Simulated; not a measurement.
# A two-dimensional sheet of InP of the honeycomb type: buckling against lattice constant, part 2 of 3

A grid of calculations on a two-dimensional sheet of InP of the honeycomb type (2 atoms in the cell), to see where the energy is lowest and how it rises around there.

DFT LDA, scalar-relativistic, plane waves, PAW. The steps go on from the part before.

### Step 5. Point (3.879 Å, 0.000 Å)

The sheet is isolated along c: the input cuts the Coulomb interaction between periodic copies.

input.yaml reads:

```yaml
crystal:
  lattice:
    - [3.879, 0.0, 0.0]
    - [-1.9395, 3.3593125413, 0.0]
    - [0.0, 0.0, 28.0]
  atoms:
    - { symbol: In, position: [0.3333333333, 0.6666666667, 0.5] }
    - { symbol: P, position: [0.6666666667, 0.3333333333, 0.5] }
  periodic: [true, true, false]
basis:
  ecutwfc: 420
kpoints:
  mp_grid: { grid: [9, 9, 1] }
hamiltonian:
  xc: lda
scf:
  occupations: { method: gaussian, width: 0.02 }
output:
  forces: true
  stress: true
  eigenvalues: true
```

Launch:

```console
dft run input.yaml --threads 1 --pin off --max-ram 3072MiB --backend cpu --events-out ev --progress --plain --runs-dir out
```

Log:

```text
Warning: RAYON_NUM_THREADS=1 ignored (pool sized by the plan → 1); use --threads N
Engine: dft, aarch64-unknown-linux-gnu
Pseudopotentials: kind: paw
Pseudopotential: In, paw, valence charge 13, recommended cutoff 420 eV (normal), In.paw
Pseudopotential: P, paw, valence charge 5, recommended cutoff 420 eV (normal), P.paw
Functional definition: SPW92
  exchange = slater_x
  correlation = pw_c
Crystal: 2 atoms, lattice volume = 364.862 Å³
Basis set: ecut = 420 eV, 7197 PW (Γ)
Bands: 13, of which v1, the nominal top of the filled ones, is band 9 counted from 1 (8 counted from 0)
Symmetry: 12 space group operations
Space group: P-6m2 (ITA 187), of the structure as read, at distance tolerance 7.1e-5 Å
k-points: 12 of 81 (time reversal used)
Non-local potential: In, projectors of the file, l = 0: 2, l = 1: 2, l = 2: 2, l = 3: 2
Non-local potential: P, projectors of the file, l = 0: 2, l = 1: 2, l = 2: 2
PAW form: soft (Blöchl's): semilocal exchange-correlation on the pseudo side does not see the compensation charge
PAW frozen core: In, regenerated for the run's functional, and the local potential with it (the file was generated under x = pbe(κ = 0.804, μ = 0.2195149727645171), c = pbe(β = 0.06672455060314922))
PAW frozen core: P, regenerated for the run's functional, and the local potential with it (the file was generated under x = pbe(κ = 0.804, μ = 0.2195149727645171), c = pbe(β = 0.06672455060314922))
PAW one-centre angular grid: In, 590 points (default); XC on 64 Gauss nodes
PAW one-centre angular grid: P, 110 points (default); XC on 64 Gauss nodes
Initial density: superposition of atomic densities (neutral atoms: chi_scale 0, normalization atom), corrected by the library's trained network
Initial wavefunctions: pseudopotential atomic-orbital guess
Functional: x = slater, c = lda
SCF iter   1: F=—  HF=-6181.821333 eV  |F-HF|=—  |Δ(HF+E_count)|=         —  Δρ=3.42e-3  dr2=5.30e-2  ethr=1.77e-3  ⟨swp⟩=13.1  Hψ=1652  notcnv=0
preconditioner: auto → none  [insulator: Δε(μ)=2.076 eV  Ē_g=14.733 eV  σ=0.020 eV  W_gap=1.00  n_scr=14 (ndim 8)  ℏωp=8.2 eV  f_vac=0.819  D(μ)=0.00/eV (n_scr^D=0)  ε∞_Penn≈1.3]
SCF iter   2: F=—  HF=-6181.805810 eV  |F-HF|=—  |Δ(HF+E_count)|=   1.55e-2  Δρ=9.77e-4  dr2=2.76e-3  ethr=2.94e-4  ⟨swp⟩=4.3  Hψ=474  notcnv=0
SCF iter   3: F=—  HF=-6181.805234 eV  |F-HF|=—  |Δ(HF+E_count)|=   5.77e-4  Δρ=3.80e-4  dr2=4.35e-4  ethr=1.53e-5  ⟨swp⟩=3.3  Hψ=388  notcnv=0
SCF iter   4: F=—  HF=-6181.805282 eV  |F-HF|=—  |Δ(HF+E_count)|=   4.85e-5  Δρ=8.40e-5  dr2=1.59e-5  ethr=2.42e-6  ⟨swp⟩=3.5  Hψ=315  notcnv=0
SCF iter   5: F=—  HF=-6181.805339 eV  |F-HF|=—  |Δ(HF+E_count)|=   5.64e-5  Δρ=2.10e-5  dr2=9.94e-7  ethr=8.82e-8  ⟨swp⟩=3.3  Hψ=380  notcnv=0
iter 6 met the thresholds in force, and the SCF goes on: an eigenvalue changes by 10.01 meV, over its tolerance of 10.00 meV (output.eigenvalues, Limitations)
SCF iter   6: F=-6181.805343 eV  HF=-6181.805343 eV  |F-HF|=6.32e-8  |Δ(HF+E_count)|=   4.04e-6  Δρ=2.31e-6  dr2=1.47e-8  ethr=5.56e-10  ⟨swp⟩=16.0  Hψ=1269  notcnv=0
SCF iter   7: F=-6181.805343 eV  HF=-6181.805343 eV  |F-HF|=2.70e-9  |Δ(HF+E_count)|=   6.50e-8  Δρ=3.57e-7  dr2=3.72e-10  ethr=8.19e-11  ⟨swp⟩=6.4  Hψ=821  notcnv=0
SCF 1 converged in 7 iterations: F = -6181.805343 eV  dr2 = 3.72e-10
SCF converged after 7 iterations
an eigenvalue changed by more than its tolerance at an iteration that met the thresholds in force, so the SCF went on 1 time: the last check found none over its tolerance
Free energy (F): -6181.805343 eV
Harris-Foulkes:  -6181.805343 eV  (|F-HF|=2.70e-9)
Internal energy: -6181.805343 eV  (E = F + TS)
E sigma→0 (E₀):  -6181.805343 eV
Fermi energy:    -4.196318 eV
--- Per-component energies (eV) ---
  E_band       = -274.292112
  E_kinetic    = 320.822360
  E_local      = -15597.365980  (includes V_loc(G=0)·N_el)
  E_nonlocal   = 406.673011
  E_hartree    = 7535.961732
  E_xc         = -276.964051
  E_vxc        = -164.707565  (∫ρ·V_xc dr)
  E_paw        = -4555.642584  (= ΣΔE_a)
  E_vpaw       = -311.636873  (= ΣTr[D̂ρ^β])
  E_aug_tail   = 0.000029  (compensation charges beyond the density's cutoff)
  E_ewald      = 5984.308252
  E_core_change = 0.401888  (= ΣΔE_core)
  E_smearing   = -0.000000  (= −TS)
  E_closure    = 0.000000  (closes the sum)
  Σ components = -6181.805343   (vs F -6181.805343, Δ=0.00e0)
--- Forces (eV/Å), atoms counted from 1 ---
  atom   1  In    -0.00000000    -0.00000000    -0.00000000
  atom   2  P     -0.00000000     0.00000000    -0.00000000
  max |Σ_I F_I| component: 1.48e-16 eV/Å
--- 2D stress c σ (N/m, compression-positive) ---
       10.616855       0.000000       0.000000
        0.000000      10.616855       0.000000
        0.000000       0.000000       0.000000
  P = ½ c Tr σ = 10.6169 N/m
--- Band table (eV; the first three rows and the last of 12) ---
  k-point 0: bands = ["-20.0189", "-19.8531", "-19.8531", "-19.3905", "-19.3905", "-16.3411", "-7.7856", "-5.3344", "-5.3344", "-3.1069", "-1.0105 (-1.0105°)", "-0.4353", "-0.0854"]
  k-point 1: bands = ["-20.0277", "-19.8305", "-19.8189", "-19.3996", "-19.3923", "-16.2244", "-7.6272", "-6.5109", "-5.6780", "-2.3688", "-0.8311 (-0.8311°)", "-0.3520", "-0.0697"]
  k-point 2: bands = ["-20.0558", "-19.7722", "-19.7293", "-19.4226", "-19.3971", "-15.8691", "-8.3705", "-7.1717", "-6.3726", "-2.0556", "-0.6258 (-0.6258°)", "-0.5397", "0.6863"]
  k-point 11: bands = ["-20.0491", "-19.6782", "-19.5746", "-19.4549", "-19.4302", "-14.1383", "-11.3704", "-9.3862", "-5.2859", "-2.8186", "0.4623", "0.7017", "2.3561"]
  ° read free of the cell's end (the report's vacuum.weakly_bound_levels)
```

Run time: 7.6 s. Hardware: 1 thread of Arm Neoverse V2, shared host; peak memory 0.4 GiB.

This gives gap on the mesh 2.18 eV; ionisation potential 5.29 eV; electron affinity 3.11 eV.

### Step 6. Grid point (3.879 Å, 0.571 Å)

input.yaml, as its differences from that of step 5:

```diff
@@ -6,4 +6,4 @@
   atoms:
-    - { symbol: In, position: [0.3333333333, 0.6666666667, 0.5] }
-    - { symbol: P, position: [0.6666666667, 0.3333333333, 0.5] }
+    - { symbol: In, position: [0.3333333333, 0.6666666667, 0.5101964286] }
+    - { symbol: P, position: [0.6666666667, 0.3333333333, 0.4898035714] }
   periodic: [true, true, false]
```

Launch:

```console
dft run input.yaml --threads 1 --pin off --max-ram 3072MiB --backend cpu --events-out ev --progress --plain --runs-dir out
```

Log:

```text
[... 32 lines left out ...]
SCF 1 converged in 7 iterations: F = -6182.086496 eV  dr2 = 5.49e-8
SCF converged after 7 iterations
Free energy (F): -6182.086496 eV
Harris-Foulkes:  -6182.086496 eV  (|F-HF|=7.62e-8)
Internal energy: -6182.086496 eV  (E = F + TS)
E sigma→0 (E₀):  -6182.086496 eV
Fermi energy:    -4.061932 eV
--- Per-component energies (eV) ---
  E_band       = -267.365252
  E_kinetic    = 318.108057
  E_local      = -15485.791371  (includes V_loc(G=0)·N_el)
  E_nonlocal   = 406.352668
  E_hartree    = 7484.280660
  E_xc         = -275.781587
  E_vxc        = -163.216309  (∫ρ·V_xc dr)
  E_paw        = -4555.436212  (= ΣΔE_a)
  E_vpaw       = -311.375323  (= ΣTr[D̂ρ^β])
  E_aug_tail   = 0.000028  (compensation charges beyond the density's cutoff)
  E_ewald      = 5925.779372
  E_core_change = 0.401888  (= ΣΔE_core)
  E_smearing   = -0.000000  (= −TS)
  E_closure    = 0.000000  (closes the sum)
  Σ components = -6182.086496   (vs F -6182.086496, Δ=0.00e0)
--- Forces (eV/Å), atoms counted from 1 ---
  atom   1  In     0.00000000    -0.00000000     0.53637270
  atom   2  P     -0.00000000     0.00000000    -0.53619030
  max |Σ_I F_I| component: 1.82e-4 eV/Å
--- 2D stress c σ (N/m, compression-positive) ---
        7.083214      -0.000000       0.000000
        0.000000       7.083214       0.000000
        0.000000       0.000000       0.000000
  P = ½ c Tr σ = 7.0832 N/m
--- Band table (eV; the first three rows and the last of 12) ---
  k-point 0: bands = ["-19.4595", "-19.3452", "-19.3452", "-19.0556", "-19.0556", "-16.1009", "-7.8647", "-4.9188", "-4.9188", "-3.0374", "-1.6326 (-1.6326°)", "-0.3963", "0.1181"]
  k-point 1: bands = ["-19.4783", "-19.3283", "-19.3178", "-19.0633", "-19.0549", "-15.9654", "-7.7566", "-6.0003", "-5.2155", "-2.6075", "-1.2140 (-1.2141°)", "-0.2490", "0.1242"]
  k-point 2: bands = ["-19.5214", "-19.2868", "-19.2561", "-19.0812", "-19.0508", "-15.5638", "-8.0968", "-7.0367", "-5.8277", "-2.3375", "-1.3366 (-1.3366°)", "0.0710", "0.4656"]
  k-point 11: bands = ["-19.5612", "-19.2306", "-19.1531", "-19.0857", "-19.0719", "-13.7680", "-10.9034", "-8.7254", "-5.3909", "-3.2007", "-0.0142", "1.4770", "1.8254"]
  ° read free of the cell's end (the report's vacuum.weakly_bound_levels)
```

Wall time 5.9 s (1 thread of Arm Neoverse V2, shared host); peak memory 0.39 GiB.

This gives gap on the mesh 1.71 eV; ionisation potential 4.33 eV (top face), 5.51 eV (bottom face); electron affinity 2.61 eV (top face), 3.80 eV (bottom face).

### Step 7. Point (4.278 Å, 0.857 Å)

input.yaml reads:

```yaml
crystal:
  lattice:
    - [4.278, 0.0, 0.0]
    - [-2.139, 3.7048566774, 0.0]
    - [0.0, 0.0, 28.0]
  atoms:
    - { symbol: In, position: [0.3333333333, 0.6666666667, 0.5153035714] }
    - { symbol: P, position: [0.6666666667, 0.3333333333, 0.4846964286] }
  periodic: [true, true, false]
basis:
  ecutwfc: 420
kpoints:
  mp_grid: { grid: [9, 9, 1] }
hamiltonian:
  xc: lda
scf:
  occupations: { method: gaussian, width: 0.02 }
output:
  forces: true
  stress: true
  eigenvalues: true
```

Launch:

```console
dft run input.yaml --threads 1 --pin off --max-ram 3072MiB --backend cpu --events-out ev --progress --plain --runs-dir out
```

Log (excerpt; [...] marks lines left out):

```text
Warning: RAYON_NUM_THREADS=1 ignored (pool sized by the plan → 1); use --threads N
[...]
Pseudopotentials: kind: paw
Pseudopotential: In, paw, valence charge 13, recommended cutoff 420 eV (normal), In.paw
Pseudopotential: P, paw, valence charge 5, recommended cutoff 420 eV (normal), P.paw
Functional definition: SPW92
[...]
Crystal: 2 atoms, lattice volume = 443.783 Å³
Basis set: ecut = 420 eV, 8655 PW (Γ)
[...]
--- 2D stress c σ (N/m, compression-positive) ---
       -3.081076       0.000000       0.000000
        0.000000      -3.081076       0.000000
        0.000000       0.000000       0.000000
  P = ½ c Tr σ = -3.0811 N/m
--- Band table (eV; the first three rows and the last of 12) ---
  k-point 0: bands = ["-19.0289", "-18.9540", "-18.9540", "-18.8586", "-18.8586", "-14.9053", "-7.7668", "-5.1307", "-5.1307", "-4.0557", "-2.4372 (-2.4372°)", "-0.5688", "-0.2554"]
[...]
  ° read free of the cell's end (the report's vacuum.weakly_bound_levels)
```

Wall time 7.2 s (1 thread of Arm Neoverse V2, shared host); peak memory 0.43 GiB.

From the log: gap on the mesh 1.08 eV; ionisation potential 4.43 eV (top face), 5.83 eV (bottom face); electron affinity 3.36 eV (top face), 4.75 eV (bottom face).

### Step 8. Grid point (3.879 Å, 0.429 Å)

input.yaml reads:

```yaml
crystal:
  lattice:
    - [3.879, 0.0, 0.0]
    - [-1.9395, 3.3593125413, 0.0]
    - [0.0, 0.0, 28.0]
  atoms:
    - { symbol: In, position: [0.3333333333, 0.6666666667, 0.5076607143] }
    - { symbol: P, position: [0.6666666667, 0.3333333333, 0.4923392857] }
  periodic: [true, true, false]
basis:
  ecutwfc: 420
kpoints:
  mp_grid: { grid: [9, 9, 1] }
hamiltonian:
  xc: lda
scf:
  occupations: { method: gaussian, width: 0.02 }
output:
  forces: true
  stress: true
  eigenvalues: true
```

Launch:

```console
dft run input.yaml --threads 1 --pin off --max-ram 3072MiB --backend cpu --events-out ev --progress --plain --runs-dir out
```

Log (excerpt; [...] marks lines left out):

```text
[...]
SCF converged after 7 iterations
Free energy (F): -6181.997225 eV
[...]
E sigma→0 (E₀):  -6181.997225 eV
Fermi energy:    -4.076367 eV
[...]
--- Forces (eV/Å), atoms counted from 1 ---
  atom   1  In     0.00000000    -0.00000000     0.68362720
  atom   2  P     -0.00000000     0.00000000    -0.68345633
[...]
--- 2D stress c σ (N/m, compression-positive) ---
        8.484654      -0.000000       0.000000
        0.000000       8.484654       0.000000
        0.000000       0.000000       0.000000
  P = ½ c Tr σ = 8.4847 N/m
--- Band table (eV; the first three rows and the last of 12) ---
  k-point 0: bands = ["-19.6844", "-19.5495", "-19.5495", "-19.1977", "-19.1977", "-16.2185", "-7.8209", "-5.0963", "-5.0963", "-3.0448", "-1.4807 (-1.4807°)", "-0.2806", "0.0463"]
[...]
  ° read free of the cell's end (the report's vacuum.weakly_bound_levels)
```

Wall time 6.3 s (1 thread of Arm Neoverse V2, shared host); peak memory 0.39 GiB.

This gives gap on the mesh 2.04 eV; ionisation potential 4.64 eV (top face), 5.56 eV (bottom face); electron affinity 2.60 eV (top face), 3.52 eV (bottom face).

### Step 9. Point (4.145 Å, 0.429 Å)

input.yaml, as its differences from that of step 8:

```diff
@@ -2,4 +2,4 @@
   lattice:
-    - [3.879, 0.0, 0.0]
-    - [-1.9395, 3.3593125413, 0.0]
+    - [4.145, 0.0, 0.0]
+    - [-2.0725, 3.5896752987, 0.0]
     - [0.0, 0.0, 28.0]
```

Launch:

```console
dft run input.yaml --threads 1 --pin off --max-ram 3072MiB --backend cpu --events-out ev --progress --plain --runs-dir out
```

Log:

```text
Warning: RAYON_NUM_THREADS=1 ignored (pool sized by the plan → 1); use --threads N
Engine: dft, aarch64-unknown-linux-gnu
Pseudopotentials: kind: paw
Pseudopotential: In, paw, valence charge 13, recommended cutoff 420 eV (normal), In.paw
Pseudopotential: P, paw, valence charge 5, recommended cutoff 420 eV (normal), P.paw
Functional definition: SPW92
  exchange = slater_x
  correlation = pw_c
Crystal: 2 atoms, lattice volume = 416.618 Å³
Basis set: ecut = 420 eV, 8037 PW (Γ)
Bands: 13, of which v1, the nominal top of the filled ones, is band 9 counted from 1 (8 counted from 0)
Symmetry: 6 space group operations
Space group: P3m1 (ITA 156), of the structure as read, at distance tolerance 7.5e-5 Å
k-points: 12 of 81 (time reversal used)
Non-local potential: In, projectors of the file, l = 0: 2, l = 1: 2, l = 2: 2, l = 3: 2
Non-local potential: P, projectors of the file, l = 0: 2, l = 1: 2, l = 2: 2
PAW form: soft (Blöchl's): semilocal exchange-correlation on the pseudo side does not see the compensation charge
PAW frozen core: In, regenerated for the run's functional, and the local potential with it (the file was generated under x = pbe(κ = 0.804, μ = 0.2195149727645171), c = pbe(β = 0.06672455060314922))
PAW frozen core: P, regenerated for the run's functional, and the local potential with it (the file was generated under x = pbe(κ = 0.804, μ = 0.2195149727645171), c = pbe(β = 0.06672455060314922))
PAW one-centre angular grid: In, 590 points (default); XC on 64 Gauss nodes
PAW one-centre angular grid: P, 110 points (default); XC on 64 Gauss nodes
Initial density: superposition of atomic densities (neutral atoms: chi_scale 0, normalization atom), corrected by the library's trained network
Initial wavefunctions: pseudopotential atomic-orbital guess
Functional: x = slater, c = lda
SCF iter   1: F=—  HF=-6182.433949 eV  |F-HF|=—  |Δ(HF+E_count)|=         —  Δρ=3.31e-3  dr2=6.98e-2  ethr=1.77e-3  ⟨swp⟩=11.7  Hψ=1526  notcnv=0
preconditioner: auto → none  [insulator: Δε(μ)=0.945 eV  Ē_g=13.964 eV  σ=0.020 eV  W_gap=1.00  n_scr=14 (ndim 8)  ℏωp=7.7 eV  f_vac=0.815  D(μ)=0.00/eV (n_scr^D=0)  ε∞_Penn≈1.3]
SCF iter   2: F=—  HF=-6182.423084 eV  |F-HF|=—  |Δ(HF+E_count)|=   1.09e-2  Δρ=1.46e-3  dr2=3.48e-2  ethr=3.88e-4  ⟨swp⟩=4.1  Hψ=443  notcnv=0
SCF iter   3: F=—  HF=-6182.418806 eV  |F-HF|=—  |Δ(HF+E_count)|=   4.28e-3  Δρ=8.64e-4  dr2=1.23e-2  ethr=1.94e-4  ⟨swp⟩=4.8  Hψ=439  notcnv=0
SCF iter   4: F=—  HF=-6182.416973 eV  |F-HF|=—  |Δ(HF+E_count)|=   1.83e-3  Δρ=4.11e-4  dr2=1.61e-3  ethr=6.84e-5  ⟨swp⟩=4.2  Hψ=344  notcnv=0
SCF iter   5: F=—  HF=-6182.416866 eV  |F-HF|=—  |Δ(HF+E_count)|=   1.07e-4  Δρ=1.21e-4  dr2=9.82e-5  ethr=8.93e-6  ⟨swp⟩=3.5  Hψ=316  notcnv=0
SCF iter   6: F=—  HF=-6182.416907 eV  |F-HF|=—  |Δ(HF+E_count)|=   4.09e-5  Δρ=2.17e-5  dr2=2.47e-6  ethr=5.45e-7  ⟨swp⟩=2.6  Hψ=315  notcnv=0
SCF iter   7: F=—  HF=-6182.416910 eV  |F-HF|=—  |Δ(HF+E_count)|=   2.34e-6  Δρ=7.27e-6  dr2=1.47e-7  ethr=1.37e-8  ⟨swp⟩=3.4  Hψ=347  notcnv=0
SCF iter   8: F=-6182.416910 eV  HF=-6182.416910 eV  |F-HF|=3.62e-9  |Δ(HF+E_count)|=   1.14e-8  Δρ=1.40e-6  dr2=8.53e-9  ethr=5.56e-10  ⟨swp⟩=12.1  Hψ=1011  notcnv=0
SCF 1 converged in 8 iterations: F = -6182.416910 eV  dr2 = 8.53e-9
SCF converged after 8 iterations
Free energy (F): -6182.416910 eV
Harris-Foulkes:  -6182.416910 eV  (|F-HF|=3.62e-9)
Internal energy: -6182.416910 eV  (E = F + TS)
E sigma→0 (E₀):  -6182.416910 eV
Fermi energy:    -4.854934 eV
--- Per-component energies (eV) ---
  E_band       = -269.257831
  E_kinetic    = 313.022907
  E_local      = -13828.849359  (includes V_loc(G=0)·N_el)
  E_nonlocal   = 405.525387
  E_hartree    = 6656.416609
  E_xc         = -273.352030
  E_vxc        = -160.178296  (∫ρ·V_xc dr)
  E_paw        = -4555.470189  (= ΣΔE_a)
  E_vpaw       = -311.613534  (= ΣTr[D̂ρ^β])
  E_aug_tail   = 0.000028  (compensation charges beyond the density's cutoff)
  E_ewald      = 5099.887848
  E_core_change = 0.401888  (= ΣΔE_core)
  E_smearing   = -0.000000  (= −TS)
  E_closure    = -0.000000  (closes the sum)
  Σ components = -6182.416910   (vs F -6182.416910, Δ=0.00e0)
--- Forces (eV/Å), atoms counted from 1 ---
  atom   1  In     0.00000000     0.00000000     0.02953227
  atom   2  P      0.00000000    -0.00000000    -0.02949125
  max |Σ_I F_I| component: 4.10e-5 eV/Å
--- 2D stress c σ (N/m, compression-positive) ---
       -0.056185       0.000000       0.000000
        0.000000      -0.056185       0.000000
        0.000000       0.000000       0.000000
  P = ½ c Tr σ = -0.0562 N/m
--- Band table (eV; the first three rows and the last of 12) ---
  k-point 0: bands = ["-19.5507", "-19.4411", "-19.4411", "-19.2798", "-19.2798", "-15.7077", "-7.4348", "-5.6198", "-5.6198", "-4.3224", "-1.6688", "-0.4865", "-0.4865"]
  k-point 1: bands = ["-19.5514", "-19.4363", "-19.4310", "-19.2835", "-19.2795", "-15.5980", "-7.4514", "-6.5940", "-5.8462", "-3.4601", "-1.5648 (-1.5648°)", "-0.6430", "-0.0935"]
  k-point 2: bands = ["-19.5604", "-19.4178", "-19.4061", "-19.2926", "-19.2777", "-15.2793", "-8.4803", "-6.7699", "-6.3247", "-2.9086", "-1.6897 (-1.6896°)", "-0.2671", "0.1583"]
  k-point 11: bands = ["-19.5617", "-19.3803", "-19.3710", "-19.2989", "-19.2849", "-14.0148", "-10.8426", "-8.5506", "-5.3878", "-3.2456", "0.0290", "0.0379", "1.6115"]
  ° read free of the cell's end (the report's vacuum.weakly_bound_levels)
```

It took 6.6 s on 1 thread of Arm Neoverse V2, shared host; peak memory 0.41 GiB.

Read from this run: gap on the mesh 1.07 eV; ionisation potential 4.98 eV (top face), 5.80 eV (bottom face); electron affinity 3.91 eV (top face), 4.73 eV (bottom face).

(Part 2 of 3 ends here.)
